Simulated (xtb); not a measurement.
# C2H4NO (SMILES CN[C]=O): GFN2-xTB

What is the electronic atomisation energy of C2H4NO at GFN2-xTB? 

Program for the calculation: xtb 6.7.1.

12 further runs of the same task are left out: 12 set aside as unsound or not needed.

### 1 The system as given

C2H4NO has 8 atoms, charge 0, and is taken as a doublet. SMILES: `CN[C]=O`. The shape is that of a GFN2-xTB optimisation.

Bond lengths: C1–N2 1.470 Å, N2–C3 1.315 Å, C3–O4 1.204 Å, C1–H5 1.090 Å, C1–H6 1.086 Å, C1–H7 1.090 Å, N2–H8 1.007 Å. Angles: C1–N2–C3 124.5°, N2–C3–O4 133.2°, C1–N2–H8 116.8°, C3–N2–H8 118.6°, N2–C1–H5 109.8°, N2–C1–H6 109.2°, N2–C1–H7 109.8°, H5–C1–H6 109.7°, H5–C1–H7 108.6°, H6–C1–H7 109.7°.

### 2 Energy and gradient at GFN2-xTB

File geom.xyz:

```xyz
8

C     -0.39920     0.75901    -0.11474
N     -0.06650    -0.54264     0.48216
C      0.86513    -1.35301     0.03042
O      1.63593    -1.28924    -0.89192
H     -0.71607     0.62121    -1.14890
H     -1.20061     1.21988     0.45514
H      0.47862     1.40552    -0.10353
H     -0.59731    -0.82072     1.29137
```

The run is started by

```bash
$ xtb geom.xyz --grad --uhf 1 --gfn2 > out.txt
```

The program printed:

```text
* xtb version 6.7.1
   ID    Z sym.   atoms
    1    6 C      1, 3
    2    7 N      2
    3    8 O      4
    4    1 H      5-8

           -------------------------------------------------
          |                Calculation Setup                |
           -------------------------------------------------

          program call               : xtb geom.xyz --grad --uhf 1 --gfn2
          coordinate file            : geom.xyz
          omp threads                :                     1

           -------------------------------------------------
          |                 G F N 2 - x T B                 |
           -------------------------------------------------

      * Hamiltonian:
        H0-scaling (s, p, d)           1.850000    2.230000    2.230000
        zeta-weighting                 0.500000
      * Dispersion:
        s8                             2.700000
        a1                             0.520000
        a2                             5.000000
        s9                             5.000000
      * Repulsion:
        kExp                           1.500000    1.000000
        rExp                           1.000000
      * Coulomb:
        alpha                          2.000000
        third order                    shell-resolved
        anisotropic                    true
        a3                             3.000000
        a5                             4.000000
        cn-shift                       1.200000
        cn-exp                         4.000000
        max-rad                        5.000000

          ...................................................
          :                      SETUP                      :
          :.................................................:
          :  # basis functions                  20          :
          :  # atomic orbitals                  20          :
          :  # shells                           12          :
          :  # electrons                        23          :
          :  max. iterations                   250          :
          :  Hamiltonian                  GFN2-xTB          :
          :  restarted?                      false          :
          :  GBSA solvation                  false          :
          :  PC potential                    false          :
          :  electronic temp.          300.0000000     K    :
          :  accuracy                    1.0000000          :
          :  -> integral cutoff          0.2500000E+02      :
          :  -> integral neglect         0.1000000E-07      :
          :  -> SCF convergence          0.1000000E-05 Eh   :
          :  -> wf. convergence          0.1000000E-03 e    :
          :  Broyden damping             0.4000000          :
          :  net charge                          0          :
          :  unpaired electrons                  1          :
          ...................................................

 iter      E             dE          RMSdq      gap      omega  full diag
   1    -13.3390389 -0.133390E+02  0.407E+00    3.00       0.0  T
   2    -13.3755278 -0.364889E-01  0.234E+00    2.70       1.0  T
   3    -13.3775736 -0.204585E-02  0.130E+00    2.74       1.0  T
   4    -13.3775460  0.275949E-04  0.260E-01    2.70       1.0  T
   5    -13.3779932 -0.447157E-03  0.859E-02    2.71       1.0  T
   6    -13.3779922  0.100656E-05  0.382E-02    2.71       1.0  T
   7    -13.3779982 -0.606296E-05  0.105E-02    2.71       3.4  T
   8    -13.3779982  0.464796E-07  0.606E-03    2.71       5.8  T
   9    -13.3779984 -0.219820E-06  0.160E-03    2.71      22.1  T
  10    -13.3779984 -0.119420E-07  0.187E-04    2.71     189.4  T
  11    -13.3779984 -0.850182E-10  0.597E-05    2.71     592.7  T

   *** convergence criteria satisfied after 11 iterations ***

         #    Occupation            Energy/Eh            Energy/eV
      -------------------------------------------------------------
         1        2.0000           -0.7012589             -19.0822
       ...           ...                  ...                  ...
         6        2.0000           -0.5452746             -14.8377
         7        2.0000           -0.5353795             -14.5684
         8        2.0000           -0.5049958             -13.7416
         9        2.0000           -0.4974029             -13.5350
        10        2.0000           -0.4770349             -12.9808
        11        2.0000           -0.4178446             -11.3701
        12        1.0000           -0.2944741              -8.0130 (HOMO)
        13                         -0.1948366              -5.3018 (LUMO)
        14                         -0.0054076              -0.1471
        15                          0.1227811               3.3410
        16                          0.1458311               3.9683
        17                          0.1946626               5.2970
       ...                                ...                  ...
        20                          0.6951458              18.9159
      -------------------------------------------------------------
                  HL-Gap            0.0996375 Eh            2.7113 eV
             Fermi-level           -0.3004074 Eh           -8.1745 eV

 SCC (total)                   0 d,  0 h,  0 min,  0.002 sec
 SCC setup                      ...        0 min,  0.000 sec (  2.460%)
 Dispersion                     ...        0 min,  0.000 sec (  1.101%)
 classical contributions        ...        0 min,  0.000 sec (  0.405%)
 integral evaluation            ...        0 min,  0.000 sec ( 14.890%)
 iterations                     ...        0 min,  0.001 sec ( 52.091%)
 molecular gradient             ...        0 min,  0.001 sec ( 25.390%)
 printout                       ...        0 min,  0.000 sec (  3.373%)

         :::::::::::::::::::::::::::::::::::::::::::::::::::::
         ::                     SUMMARY                     ::
         :::::::::::::::::::::::::::::::::::::::::::::::::::::
         :: total energy             -13.228956614781 Eh    ::
         :: gradient norm              0.000311516820 Eh/a0 ::
         :: HOMO-LUMO gap              2.711274700929 eV    ::
         ::.................................................::
         :: SCC energy               -13.377997889167 Eh    ::
         :: -> isotropic ES            0.024783763823 Eh    ::
         :: -> anisotropic ES          0.002525103752 Eh    ::
         :: -> anisotropic XC          0.004681165219 Eh    ::
         :: -> dispersion             -0.003038857940 Eh    ::
         :: repulsion energy           0.149041274385 Eh    ::
         :: add. restraining           0.000000000000 Eh    ::
         :: total charge               0.000000000000 e     ::
         :::::::::::::::::::::::::::::::::::::::::::::::::::::

           -------------------------------------------------
          |                Property Printout                |
           -------------------------------------------------

    * Orbital Energies and Occupations

         #    Occupation            Energy/Eh            Energy/eV
      -------------------------------------------------------------
         1        2.0000           -0.7012589             -19.0822
         2        2.0000           -0.6664632             -18.1354
         3        2.0000           -0.6349957             -17.2791
         4        2.0000           -0.5935327             -16.1508
         5        2.0000           -0.5597264             -15.2309
         6        2.0000           -0.5452746             -14.8377
         7        2.0000           -0.5353795             -14.5684
         8        2.0000           -0.5049958             -13.7416
         9        2.0000           -0.4974029             -13.5350
        10        2.0000           -0.4770349             -12.9808
        11        2.0000           -0.4178446             -11.3701
        12        1.0000           -0.2944741              -8.0130 (HOMO)
        13                         -0.1948366              -5.3018 (LUMO)
        14                         -0.0054076              -0.1471
        15                          0.1227811               3.3410
        16                          0.1458311               3.9683
        17                          0.1946626               5.2970
        18                          0.1965108               5.3473
        19                          0.3806364              10.3576
        20                          0.6951458              18.9159
      -------------------------------------------------------------
                  HL-Gap            0.0996375 Eh            2.7113 eV
             Fermi-level           -0.3004074 Eh           -8.1745 eV

     #   Z          covCN         q      C6AA      α(0)
     1   6 C        3.687    -0.046    21.607     6.654
     2   7 N        2.678    -0.139    24.007     7.277
     3   6 C        1.772     0.155    27.482     8.475
     4   8 O        0.856    -0.325    20.248     6.033
     5   1 H        0.924     0.063     2.167     2.302
     6   1 H        0.925     0.055     2.254     2.348
     7   1 H        0.924     0.063     2.165     2.301
     8   1 H        0.860     0.175     1.244     1.747

 Mol. C6AA /au·bohr⁶  :        614.184855
 Mol. C8AA /au·bohr⁸  :      13328.897531
 Mol. α(0) /au        :         37.136835

Wiberg/Mayer (AO) data.
largest (>0.10) Wiberg bond orders for each atom

 ---------------------------------------------------------------------------
     #   Z sym  total        # sym  WBO       # sym  WBO       # sym  WBO
 ---------------------------------------------------------------------------
     1   6 C    3.966 --     6 H    0.985     7 H    0.979     5 H    0.979
                             2 N    0.957
     2   7 N    3.459 --     3 C    1.375     1 C    0.957     8 H    0.944
                             4 O    0.176
     3   6 C    3.412 --     4 O    1.969     2 N    1.375
     4   8 O    2.190 --     3 C    1.969     2 N    0.176
     5   1 H    0.996 --     1 C    0.979
     6   1 H    0.997 --     1 C    0.985
     7   1 H    0.996 --     1 C    0.979
     8   1 H    0.969 --     2 N    0.944
 ---------------------------------------------------------------------------

Topologies differ in total number of bonds
Writing topology from bond orders to xtbtopo.mol

molecular dipole:
                 x           y           z       tot (Debye)
 q only:       -1.052       0.571       0.767
   full:       -1.229       0.688       0.879       4.221
molecular quadrupole (traceless):
                xx          xy          yy          xz          yz          zz
 q only:       -2.263       2.858       0.940       1.954      -2.940       1.323
  q+dip:       -2.207       4.024      -0.014       1.846      -3.004       2.221
   full:       -2.394       4.120       0.363       2.421      -3.109       2.030

           -------------------------------------------------
          | TOTAL ENERGY              -13.228956614781 Eh   |
          | GRADIENT NORM               0.000311516820 Eh/α |
          | HOMO-LUMO GAP               2.711274700929 eV   |
           -------------------------------------------------

------------------------------------------------------------------------
------------------------------------------------------------------------
 total:
 * wall-time:     0 d,  0 h,  0 min,  0.008 sec
 *  cpu-time:     0 d,  0 h,  0 min,  0.008 sec
 * ratio c/w:     1.000 speedup
 SCF:
 * wall-time:     0 d,  0 h,  0 min,  0.002 sec
 *  cpu-time:     0 d,  0 h,  0 min,  0.002 sec
 * ratio c/w:     1.000 speedup
```

Standard error:

```text
normal termination of xtb
```

Run time: 0.029 s. Hardware: 1 thread of Intel Xeon 6975P-C (Granite Rapids), shared host.

### 3 The C atom: the energy at GFN2-xTB

File input.xyz:

```xyz
1
start
C      0.00000     0.00000     0.00000
```

Run the same way, it converges to -1.79330 Eh (log not shown).

### 4 The H atom: a single-point energy at GFN2-xTB

File start.xyz:

```xyz
1
H
H      0.00000000     0.00000000     0.00000000
```

Run the same way, it converges to -0.39348 Eh (log not shown).

### 5 The N atom: the energy at GFN2-xTB

File geom.xyz:

```xyz
1

N      0.00000000     0.00000000     0.00000000
```

Run the same way, it converges to -2.60582 Eh (log not shown).

### 6 The O atom: a single-point energy at GFN2-xTB

File .CHRG:

```
0
```

File .UHF:

```
2
```

File coord:

```
$coord angs
     0.0000000     0.0000000     0.0000000  O
$end
```

Run the same way, it converges to -3.76761 Eh (log not shown).

### 7 Summary of results

At GFN2-xTB:

```
                                quantity         value
                  molecule: total energy  -13.22896 Eh
                 molecule: dipole moment        4.22 D
   molecule: HOMO energy (partly filled)      -8.01 eV
                   molecule: LUMO energy      -5.30 eV
             molecule: dispersion energy  -7.98 kJ/mol
      molecule: largest force on an atom    0.009 eV/Å
molecule: mean polarisability (D4 model)    37.1 bohr³
                    C atom: total energy   -1.79330 Eh
                   C atom: dipole moment        0.00 D
     C atom: HOMO energy (partly filled)     -12.88 eV
                     C atom: LUMO energy     -12.88 eV
  C atom: mean polarisability (D4 model)    12.3 bohr³
                    H atom: total energy   -0.39348 Eh
                   H atom: dipole moment        0.00 D
     H atom: HOMO energy (partly filled)     -10.71 eV
  H atom: mean polarisability (D4 model)     5.0 bohr³
                    N atom: total energy   -2.60582 Eh
                   N atom: dipole moment        0.00 D
     N atom: HOMO energy (partly filled)     -12.67 eV
  N atom: mean polarisability (D4 model)     7.5 bohr³
                    O atom: total energy   -3.76761 Eh
                   O atom: dipole moment        0.00 D
     O atom: HOMO energy (partly filled)     -15.50 eV
  O atom: mean polarisability (D4 model)     5.2 bohr³
           electronic atomisation energy     46.123 eV
```

What this shows: The method runs without spin polarisation, so open shells lack the exchange term that lowers high spin: such energies come out too high. Taking the molecule apart into free atoms costs 46.12 eV (1064 kcal/mol), before zero-point energy and without spin-orbit coupling. Tight-binding and semi-empirical models aren't fitted to free atoms, so this value can be far from the true one. Mulliken charges (molecule) run from -0.33 on O4 to +0.17 on H8.
